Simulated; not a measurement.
**An F vacancy in rutile MgF2, 71 atoms, charge 0**

How high is the barrier for this jump? The start is relaxed, a band joins it to the far end, and PBEsol and HSE06 are the levels used.

All numbers are computed with an electronic-structure code (PAW, plane waves).

### 1 Starting point

71 atoms (24 Mg, 47 F); a = 9.277 Å, b = 9.277 Å, c = 9.187 Å, α = 90.00°, β = 90.00°, γ = 90.00°. All atoms were shaken off their sites by about 0.02 Å along each axis. Defect site 1: (0.598, 0.402, 0.500). Starting moments add up to 1 μB.

The runs, in order: (2) PBEsol relaxation at the single k point (¼, ¼, ¼), on 1 × NVIDIA GB200 with 8 threads of Arm Neoverse-V2; (3) HSE06 single point at the single k point (¼, ¼, ¼), on 1 × NVIDIA GB200 with 8 threads of Arm Neoverse-V2; (4) PBEsol band at the single k point (¼, ¼, ¼), on 1 × NVIDIA GB200 with 8 threads of Arm Neoverse-V2; (5) HSE06 single point at the single k point (¼, ¼, ¼), on 1 × NVIDIA GB200 with 8 threads of Arm Neoverse-V2.

### 2 Relaxing the atoms with PBEsol

in.yaml

```yaml
crystal:
  lattice:
    - [9.277031, 0.000000, 0.000000]
    - [0.000000, 9.277031, 0.000000]
    - [0.000000, 0.000000, 9.187052]
  atoms:
    - { symbol: Mg, position: [0.001371, 0.001017, 0.000445] }
    - { symbol: Mg, position: [0.998964, 0.998769, 0.332480] }
    - { symbol: Mg, position: [0.000157, 0.999679, 0.665873] }
    - { symbol: Mg, position: [0.998971, 0.501733, 0.001498] }
    - { symbol: Mg, position: [0.002397, 0.499388, 0.332131] }
    - { symbol: Mg, position: [0.002587, 0.502389, 0.664638] }
    - { symbol: Mg, position: [0.499743, 0.002533, 0.000916] }
    - { symbol: Mg, position: [0.497583, 0.000780, 0.333719] }
    - { symbol: Mg, position: [0.497894, 0.003006, 0.668419] }
    - { symbol: Mg, position: [0.497154, 0.500076, 0.002872] }
    - { symbol: Mg, position: [0.496908, 0.496831, 0.333327], spin: 0.333 }
    - { symbol: Mg, position: [0.498696, 0.501224, 0.664293], spin: 0.333 }
    - { symbol: Mg, position: [0.251706, 0.249891, 0.166897] }
    - { symbol: Mg, position: [0.252692, 0.250156, 0.498368] }
    - { symbol: Mg, position: [0.251368, 0.253719, 0.832880] }
    - { symbol: Mg, position: [0.252051, 0.750146, 0.167966] }
    - { symbol: Mg, position: [0.252884, 0.749050, 0.496797] }
    - { symbol: Mg, position: [0.249108, 0.751881, 0.831747] }
    - { symbol: Mg, position: [0.749934, 0.250387, 0.169487] }
    - { symbol: Mg, position: [0.749462, 0.246191, 0.499888], spin: 0.333 }
    - { symbol: Mg, position: [0.747553, 0.248562, 0.833206] }
    - { symbol: Mg, position: [0.748496, 0.754909, 0.167707] }
    - { symbol: Mg, position: [0.750847, 0.752530, 0.501307] }
    - { symbol: Mg, position: [0.753423, 0.748689, 0.832982] }
    - { symbol: F, position: [0.150103, 0.149108, 0.997530] }
    - { symbol: F, position: [0.155563, 0.148317, 0.331708] }
    - { symbol: F, position: [0.149909, 0.153831, 0.663597] }
    - { symbol: F, position: [0.152103, 0.652634, 0.003233] }
    - { symbol: F, position: [0.150363, 0.652997, 0.333854] }
    - { symbol: F, position: [0.154019, 0.649802, 0.668659] }
    - { symbol: F, position: [0.651515, 0.150125, 0.998974] }
    - { symbol: F, position: [0.647765, 0.146049, 0.331869] }
    - { symbol: F, position: [0.650940, 0.153787, 0.662901] }
    - { symbol: F, position: [0.653452, 0.651756, 0.002873] }
    - { symbol: F, position: [0.647713, 0.650033, 0.332522] }
    - { symbol: F, position: [0.651938, 0.651542, 0.669110] }
    - { symbol: F, position: [0.346774, 0.345916, 0.000675] }
    - { symbol: F, position: [0.347589, 0.344422, 0.331659] }
    - { symbol: F, position: [0.349612, 0.349739, 0.666012] }
    - { symbol: F, position: [0.347936, 0.851290, 0.998053] }
    - { symbol: F, position: [0.350393, 0.849398, 0.333919] }
    - { symbol: F, position: [0.347408, 0.851579, 0.666597] }
    - { symbol: F, position: [0.848684, 0.346208, 0.996079] }
    - { symbol: F, position: [0.847476, 0.351740, 0.335629] }
    - { symbol: F, position: [0.849214, 0.348247, 0.668394] }
    - { symbol: F, position: [0.845640, 0.847531, 0.998274] }
    - { symbol: F, position: [0.853290, 0.850576, 0.334823] }
    - { symbol: F, position: [0.848786, 0.850508, 0.665456] }
    - { symbol: F, position: [0.098191, 0.401966, 0.164058] }
    - { symbol: F, position: [0.096795, 0.402066, 0.499424] }
    - { symbol: F, position: [0.098639, 0.401634, 0.835187] }
    - { symbol: F, position: [0.095927, 0.903302, 0.166773] }
    - { symbol: F, position: [0.099187, 0.903186, 0.500035] }
    - { symbol: F, position: [0.099064, 0.898838, 0.833576] }
    - { symbol: F, position: [0.599650, 0.402895, 0.171825] }
    - { symbol: F, position: [0.596606, 0.402520, 0.833661] }
    - { symbol: F, position: [0.598316, 0.905544, 0.168854] }
    - { symbol: F, position: [0.595765, 0.898697, 0.501174] }
    - { symbol: F, position: [0.598797, 0.903471, 0.835474] }
    - { symbol: F, position: [0.402752, 0.099529, 0.165820] }
    - { symbol: F, position: [0.397008, 0.102248, 0.497152] }
    - { symbol: F, position: [0.404603, 0.099818, 0.836827] }
    - { symbol: F, position: [0.397407, 0.597596, 0.169479] }
    - { symbol: F, position: [0.401284, 0.598701, 0.502198] }
    - { symbol: F, position: [0.399648, 0.600164, 0.832153] }
    - { symbol: F, position: [0.901461, 0.096230, 0.169459] }
    - { symbol: F, position: [0.903639, 0.096705, 0.498002] }
    - { symbol: F, position: [0.897849, 0.096752, 0.829629] }
    - { symbol: F, position: [0.899920, 0.598538, 0.165059] }
    - { symbol: F, position: [0.900254, 0.597526, 0.500065] }
    - { symbol: F, position: [0.902488, 0.598792, 0.832924] }
  symmetry: { detect: false }
kpoints:
  mp_grid: { grid: [1, 1, 1], shift: [0.25, 0.25, 0.25] }
hamiltonian:
  xc: pbesol
magnetization:
  spin_polarized: true
scf:
  occupations: { method: fermi_dirac, width: 0.01 }
relax:
  f_tol: 0.03
  max_steps: 80
  escape_saddle: false
  adjacent_minimum: "off"
output:
  forces: true
  eigenvalues: true
  populations: true
```

Command:

```sh
$ dft run in.yaml --threads 8 --pin off --max-ram 118750MiB --runs-dir r --events-out ev --progress --plain --backend cuda --devices 0, --max-vram 170GiB
```

Only the run's report was kept, not its log:

| item | value |
| --- | --- |
| plane waves | 15451 |
| k points | 1 |
| bands | 356 |
| electrons | 569 |
| SCF iterations of the last step | 4 |
| free energy (eV) | -83626.2777 |
| E at zero smearing (eV) | -83626.2777 |
| Fermi energy (eV) | 8.060 |
| magnetisation (μB) | 1.000 |
| largest force (eV/Å) | 0.025 on atom 20 |

Wall time 3.5 s (1 × NVIDIA GB200 with 8 threads of Arm Neoverse-V2, shared host); peak host memory 1.9 GiB.

Step by step:

| accepted step | energy change (eV) | largest force component (eV/Å) | SCF cycles |
| --- | --- | --- | --- |
| 1 | 0.000 | 0.537 | 11 |
| 2 | -0.179 | 0.387 | 5 |
| 3 | -0.323 | 0.018 | 6 |
| 4 | -0.323 | 0.018 | 4 |

Largest shifts, less the median shift:

| atom | shift (Å) | dx | dy | dz |
| --- | --- | --- | --- | --- |
| F32 | 0.067 | 0.030 | 0.058 | 0.015 |
| F55 | 0.065 | -0.015 | -0.008 | -0.063 |
| F61 | 0.061 | 0.033 | -0.045 | 0.025 |
| F47 | 0.053 | -0.048 | -0.019 | -0.013 |
| F26 | 0.053 | -0.038 | 0.033 | 0.014 |
| F63 | 0.046 | 0.034 | 0.011 | -0.030 |
| F68 | 0.046 | 0.031 | 0.017 | 0.030 |
| F62 | 0.046 | -0.031 | -0.014 | -0.031 |

Neighbours of the vacant site, before and after:

| atom | before (Å) | after (Å) | own shift (Å) |
| --- | --- | --- | --- |
| Mg20 | 2.012 | 1.990 | 0.037 |
| Mg11 | 2.002 | 2.016 | 0.044 |
| Mg12 | 1.996 | 2.017 | 0.041 |
| F64 | 2.585 | 2.558 | 0.033 |
| F33 | 2.787 | 2.814 | 0.034 |
| F32 | 2.867 | 2.815 | 0.068 |
| F44 | 2.800 | 2.816 | 0.031 |
| F45 | 2.839 | 2.816 | 0.023 |

Top filled level 7.333 eV, lowest empty level 8.786 eV: 1.45 eV apart at the single k point (¼, ¼, ¼).

Largest Löwdin moments: Mg20 +0.20, Mg11 +0.18, Mg12 +0.18.

### 3 HSE06 on the final geometry

in.yaml

```yaml
crystal:
  lattice:
    - [9.277031, 0.000000, 0.000000]
    - [0.000000, 9.277031, 0.000000]
    - [0.000000, 0.000000, 9.187052]
  atoms:
    - { symbol: Mg, position: [0.999404, 0.000624, 0.999976] }
    - { symbol: Mg, position: [0.999841, 0.000093, 0.333432] }
    - { symbol: Mg, position: [0.999801, 0.000212, 0.666517] }
    - { symbol: Mg, position: [0.999817, 0.500225, 0.000009] }
    - { symbol: Mg, position: [0.999994, 0.500556, 0.333342] }
    - { symbol: Mg, position: [0.000056, 0.500500, 0.666641] }
    - { symbol: Mg, position: [0.499814, 0.000220, 0.000047] }
    - { symbol: Mg, position: [0.499504, 0.000108, 0.333405] }
    - { symbol: Mg, position: [0.499521, 0.000196, 0.666664] }
    - { symbol: Mg, position: [0.499219, 0.500882, 0.000097] }
    - { symbol: Mg, position: [0.499723, 0.500239, 0.331614], spin: 0.333 }
    - { symbol: Mg, position: [0.499735, 0.500307, 0.668523], spin: 0.333 }
    - { symbol: Mg, position: [0.249469, 0.249931, 0.166472] }
    - { symbol: Mg, position: [0.250060, 0.250315, 0.499965] }
    - { symbol: Mg, position: [0.249597, 0.250008, 0.833522] }
    - { symbol: Mg, position: [0.249501, 0.750580, 0.166556] }
    - { symbol: Mg, position: [0.250202, 0.749982, 0.500007] }
    - { symbol: Mg, position: [0.249454, 0.750591, 0.833453] }
    - { symbol: Mg, position: [0.749558, 0.250463, 0.166596] }
    - { symbol: Mg, position: [0.750027, 0.250106, 0.500001], spin: 0.333 }
    - { symbol: Mg, position: [0.749462, 0.250482, 0.833467] }
    - { symbol: Mg, position: [0.750053, 0.750604, 0.166525] }
    - { symbol: Mg, position: [0.749598, 0.749780, 0.500030] }
    - { symbol: Mg, position: [0.750169, 0.750657, 0.833542] }
    - { symbol: F, position: [0.151144, 0.151867, 0.999929] }
    - { symbol: F, position: [0.151379, 0.151932, 0.333320] }
    - { symbol: F, position: [0.151366, 0.152032, 0.666616] }
    - { symbol: F, position: [0.151320, 0.652117, 0.000049] }
    - { symbol: F, position: [0.152060, 0.651763, 0.333440] }
    - { symbol: F, position: [0.152267, 0.651601, 0.666623] }
    - { symbol: F, position: [0.651637, 0.151650, 0.000029] }
    - { symbol: F, position: [0.650919, 0.152387, 0.333609] }
    - { symbol: F, position: [0.650887, 0.152532, 0.666379] }
    - { symbol: F, position: [0.651331, 0.652516, 0.000030] }
    - { symbol: F, position: [0.651505, 0.651755, 0.332854] }
    - { symbol: F, position: [0.651691, 0.651576, 0.667250] }
    - { symbol: F, position: [0.347635, 0.348655, 0.000036] }
    - { symbol: F, position: [0.348381, 0.348326, 0.332900] }
    - { symbol: F, position: [0.348455, 0.348336, 0.667039] }
    - { symbol: F, position: [0.347975, 0.848752, 0.999976] }
    - { symbol: F, position: [0.348431, 0.847878, 0.333345] }
    - { symbol: F, position: [0.348383, 0.848021, 0.666670] }
    - { symbol: F, position: [0.848447, 0.348301, 0.999990] }
    - { symbol: F, position: [0.847673, 0.349090, 0.333545] }
    - { symbol: F, position: [0.847692, 0.349074, 0.666537] }
    - { symbol: F, position: [0.848072, 0.848956, 0.000071] }
    - { symbol: F, position: [0.848078, 0.848540, 0.333453] }
    - { symbol: F, position: [0.848032, 0.848582, 0.666543] }
    - { symbol: F, position: [0.097994, 0.401922, 0.166736] }
    - { symbol: F, position: [0.098152, 0.401854, 0.499935] }
    - { symbol: F, position: [0.098035, 0.401867, 0.833284] }
    - { symbol: F, position: [0.097895, 0.902103, 0.166648] }
    - { symbol: F, position: [0.098454, 0.901786, 0.499999] }
    - { symbol: F, position: [0.097775, 0.901998, 0.833290] }
    - { symbol: F, position: [0.597999, 0.402078, 0.165018] }
    - { symbol: F, position: [0.597935, 0.402066, 0.835123] }
    - { symbol: F, position: [0.598165, 0.902186, 0.166812] }
    - { symbol: F, position: [0.598027, 0.901784, 0.500073] }
    - { symbol: F, position: [0.598271, 0.902206, 0.833291] }
    - { symbol: F, position: [0.401124, 0.098221, 0.166597] }
    - { symbol: F, position: [0.400480, 0.097444, 0.499976] }
    - { symbol: F, position: [0.401248, 0.098315, 0.833486] }
    - { symbol: F, position: [0.400992, 0.598844, 0.166302] }
    - { symbol: F, position: [0.403402, 0.596768, 0.500067] }
    - { symbol: F, position: [0.401060, 0.598954, 0.833841] }
    - { symbol: F, position: [0.901246, 0.098719, 0.166989] }
    - { symbol: F, position: [0.901431, 0.098486, 0.499942] }
    - { symbol: F, position: [0.901084, 0.098614, 0.833001] }
    - { symbol: F, position: [0.901748, 0.598845, 0.166571] }
    - { symbol: F, position: [0.902652, 0.599527, 0.500018] }
    - { symbol: F, position: [0.901879, 0.598903, 0.833416] }
  symmetry: { detect: false }
kpoints:
  mp_grid: { grid: [1, 1, 1], shift: [0.25, 0.25, 0.25] }
hamiltonian:
  xc: hse06
magnetization:
  spin_polarized: true
scf:
  occupations: { method: fermi_dirac, width: 0.01 }
output:
  forces: true
  eigenvalues: true
  populations: true
  eigenstates: { kpoints: [[0.25, 0.25, 0.25]], e_range: [-6.0, 6.0], localisation: true }
```

Command:

```sh
$ dft run in.yaml --threads 8 --pin off --max-ram 118750MiB --runs-dir r --events-out ev --progress --plain --backend cuda --devices 0, --max-vram 170GiB
```

The log of this run was not kept. Its report gave:

| item | value |
| --- | --- |
| plane waves | 15451 |
| k points | 1 |
| bands | 356 |
| electrons | 569 |
| SCF iterations | 22 |
| outer exchange loops | 2 |
| free energy (eV) | -84283.2321 |
| E at zero smearing (eV) | -84283.2321 |
| Fermi energy (eV) | 8.053 |
| magnetisation (μB) | 1.000 |
| largest force (eV/Å) | 0.042 on atom 20 |

Run time: 23 s. Hardware: 1 × NVIDIA GB200 with 8 threads of Arm Neoverse-V2, shared host; peak host memory 3.1 GiB.

Top filled level 6.878 eV, lowest empty level 9.228 eV: 2.35 eV apart at the single k point (¼, ¼, ¼).

The states next to the gap (eigenstates.tsv), from the top filled level:

| level (eV) | spin | filling | atoms sharing it | main element | its share | largest atom |
| --- | --- | --- | --- | --- | --- | --- |
| 0.00 | up | 1.00 | 7.0 | Mg | 0.65 | Mg20 (0.22) |
| 2.35 | down | 0.00 | 10.7 | Mg | 0.54 | Mg20 (0.17) |

Forces by HSE06 reach 0.04 eV/Å at most on these atoms (on Mg20).

Where the spin sits (Löwdin, μB): Mg20 +0.20, Mg11 +0.18, Mg12 +0.18.

### 4 The band

in.yaml: that of step 3 with these lines changed.

```diff
@@ -81,3 +81,3 @@
 hamiltonian:
-  xc: hse06
+  xc: pbesol
 magnetization:
@@ -86,6 +86,78 @@
   occupations: { method: fermi_dirac, width: 0.01 }
-output:
-  forces: true
-  eigenvalues: true
-  populations: true
-  eigenstates: { kpoints: [[0.25, 0.25, 0.25]], e_range: [-6.0, 6.0], localisation: true }
+neb:
+  images: 5
+  f_tol: 0.06
+  max_iterations: 90
+  relax_end_points: true
+  final_atoms:
+    - { symbol: Mg, position: [0.999404, 0.000624, 0.999976] }
+    - { symbol: Mg, position: [0.999841, 0.000093, 0.333432] }
+    - { symbol: Mg, position: [0.999801, 0.000212, 0.666517] }
+    - { symbol: Mg, position: [0.999817, 0.500225, 0.000009] }
+    - { symbol: Mg, position: [0.999994, 0.500556, 0.333342] }
+    - { symbol: Mg, position: [0.000056, 0.500500, 0.666641] }
+    - { symbol: Mg, position: [0.499814, 0.000220, 0.000047] }
+    - { symbol: Mg, position: [0.499504, 0.000108, 0.333405] }
+    - { symbol: Mg, position: [0.499521, 0.000196, 0.666664] }
+    - { symbol: Mg, position: [0.499219, 0.500882, 0.000097] }
+    - { symbol: Mg, position: [0.499723, 0.500239, 0.331614], spin: 0.333 }
+    - { symbol: Mg, position: [0.499735, 0.500307, 0.668523], spin: 0.333 }
+    - { symbol: Mg, position: [0.249469, 0.249931, 0.166472] }
+    - { symbol: Mg, position: [0.250060, 0.250315, 0.499965] }
+    - { symbol: Mg, position: [0.249597, 0.250008, 0.833522] }
+    - { symbol: Mg, position: [0.249501, 0.750580, 0.166556] }
+    - { symbol: Mg, position: [0.250202, 0.749982, 0.500007] }
+    - { symbol: Mg, position: [0.249454, 0.750591, 0.833453] }
+    - { symbol: Mg, position: [0.749558, 0.250463, 0.166596] }
+    - { symbol: Mg, position: [0.750027, 0.250106, 0.500001], spin: 0.333 }
+    - { symbol: Mg, position: [0.749462, 0.250482, 0.833467] }
+    - { symbol: Mg, position: [0.750053, 0.750604, 0.166525] }
+    - { symbol: Mg, position: [0.749598, 0.749780, 0.500030] }
+    - { symbol: Mg, position: [0.750169, 0.750657, 0.833542] }
+    - { symbol: F, position: [0.151144, 0.151867, 0.999929] }
+    - { symbol: F, position: [0.151379, 0.151932, 0.333320] }
+    - { symbol: F, position: [0.151366, 0.152032, 0.666616] }
+    - { symbol: F, position: [0.151320, 0.652117, 0.000049] }
+    - { symbol: F, position: [0.152060, 0.651763, 0.333440] }
+    - { symbol: F, position: [0.152267, 0.651601, 0.666623] }
+    - { symbol: F, position: [0.651637, 0.151650, 0.000029] }
+    - { symbol: F, position: [0.650919, 0.152387, 0.333609] }
+    - { symbol: F, position: [0.650887, 0.152532, 0.666379] }
+    - { symbol: F, position: [0.651331, 0.652516, 0.000030] }
+    - { symbol: F, position: [0.651505, 0.651755, 0.332854] }
+    - { symbol: F, position: [0.651691, 0.651576, 0.667250] }
+    - { symbol: F, position: [0.347635, 0.348655, 0.000036] }
+    - { symbol: F, position: [0.348381, 0.348326, 0.332900] }
+    - { symbol: F, position: [0.348455, 0.348336, 0.667039] }
+    - { symbol: F, position: [0.347975, 0.848752, 0.999976] }
+    - { symbol: F, position: [0.348431, 0.847878, 0.333345] }
+    - { symbol: F, position: [0.348383, 0.848021, 0.666670] }
+    - { symbol: F, position: [0.848447, 0.348301, 0.999990] }
+    - { symbol: F, position: [0.847673, 0.349090, 0.333545] }
+    - { symbol: F, position: [0.847692, 0.349074, 0.666537] }
+    - { symbol: F, position: [0.848072, 0.848956, 0.000071] }
+    - { symbol: F, position: [0.848078, 0.848540, 0.333453] }
+    - { symbol: F, position: [0.848032, 0.848582, 0.666543] }
+    - { symbol: F, position: [0.097994, 0.401922, 0.166736] }
+    - { symbol: F, position: [0.098152, 0.401854, 0.499935] }
+    - { symbol: F, position: [0.098035, 0.401867, 0.833284] }
+    - { symbol: F, position: [0.097895, 0.902103, 0.166648] }
+    - { symbol: F, position: [0.098454, 0.901786, 0.499999] }
+    - { symbol: F, position: [0.097775, 0.901998, 0.833290] }
+    - { symbol: F, position: [0.597999, 0.402078, 0.165018] }
+    - { symbol: F, position: [0.597935, 0.402066, 0.835123] }
+    - { symbol: F, position: [0.598165, 0.902186, 0.166812] }
+    - { symbol: F, position: [0.598027, 0.901784, 0.500073] }
+    - { symbol: F, position: [0.598271, 0.902206, 0.833291] }
+    - { symbol: F, position: [0.401124, 0.098221, 0.166597] }
+    - { symbol: F, position: [0.400480, 0.097444, 0.499976] }
+    - { symbol: F, position: [0.401248, 0.098315, 0.833486] }
+    - { symbol: F, position: [0.400992, 0.598844, 0.166302] }
+    - { symbol: F, position: [0.598310, 0.401690, 0.500000] }
+    - { symbol: F, position: [0.401060, 0.598954, 0.833841] }
+    - { symbol: F, position: [0.901246, 0.098719, 0.166989] }
+    - { symbol: F, position: [0.901431, 0.098486, 0.499942] }
+    - { symbol: F, position: [0.901084, 0.098614, 0.833001] }
+    - { symbol: F, position: [0.901748, 0.598845, 0.166571] }
+    - { symbol: F, position: [0.902652, 0.599527, 0.500018] }
+    - { symbol: F, position: [0.901879, 0.598903, 0.833416] }
```

Command:

```sh
$ dft run in.yaml --threads 8 --pin off --max-ram 118750MiB --runs-dir r --events-out ev --progress --plain --backend cuda --devices 0, --max-vram 170GiB
```

From the report of the run (the log itself wasn't saved):

| item | value |
| --- | --- |
| plane waves | 15451 |
| k points | 1 |
| bands | 356 |
| electrons | 569 |
| SCF iterations of the last step | 7 |
| free energy (eV) | -83624.4961 |
| E at zero smearing (eV) | -83624.4961 |
| Fermi energy (eV) | 8.997 |
| magnetisation (μB) | 1.000 |
| largest force (eV/Å) | 0.039 on atom 11 |

Run time: 24 s. Hardware: 1 × NVIDIA GB200 with 8 threads of Arm Neoverse-V2, shared host; peak host memory 2.6 GiB.

Images of the final band:

| image | path (Å) | energy (eV) | F64: x | y | z (Å) |
| --- | --- | --- | --- | --- | --- |
| 0 | 0.00 | 0.000 | 3.742 | 5.537 | 4.594 |
| 1 | 0.47 | 0.381 | 4.013 | 5.265 | 4.594 |
| 2 | 0.95 | 1.210 | 4.324 | 4.953 | 4.594 |
| 3 | 1.42 | 1.782 | 4.636 | 4.641 | 4.594 |
| 4 | 1.89 | 1.209 | 4.949 | 4.329 | 4.594 |
| 5 | 2.36 | 0.380 | 5.260 | 4.018 | 4.594 |
| 6 | 2.84 | 0.000 | 5.532 | 3.745 | 4.594 |

At the highest image the nearest atoms to F64 are Mg12 at 1.78 Å, Mg11 at 1.78 Å, F36 at 2.57 Å, F35 at 2.57 Å, F38 at 2.57 Å.

The barrier read from these images is 1.78 eV, at the single k point (¼, ¼, ¼) in a cell of 71 atoms.

[end of part 1 of 2]
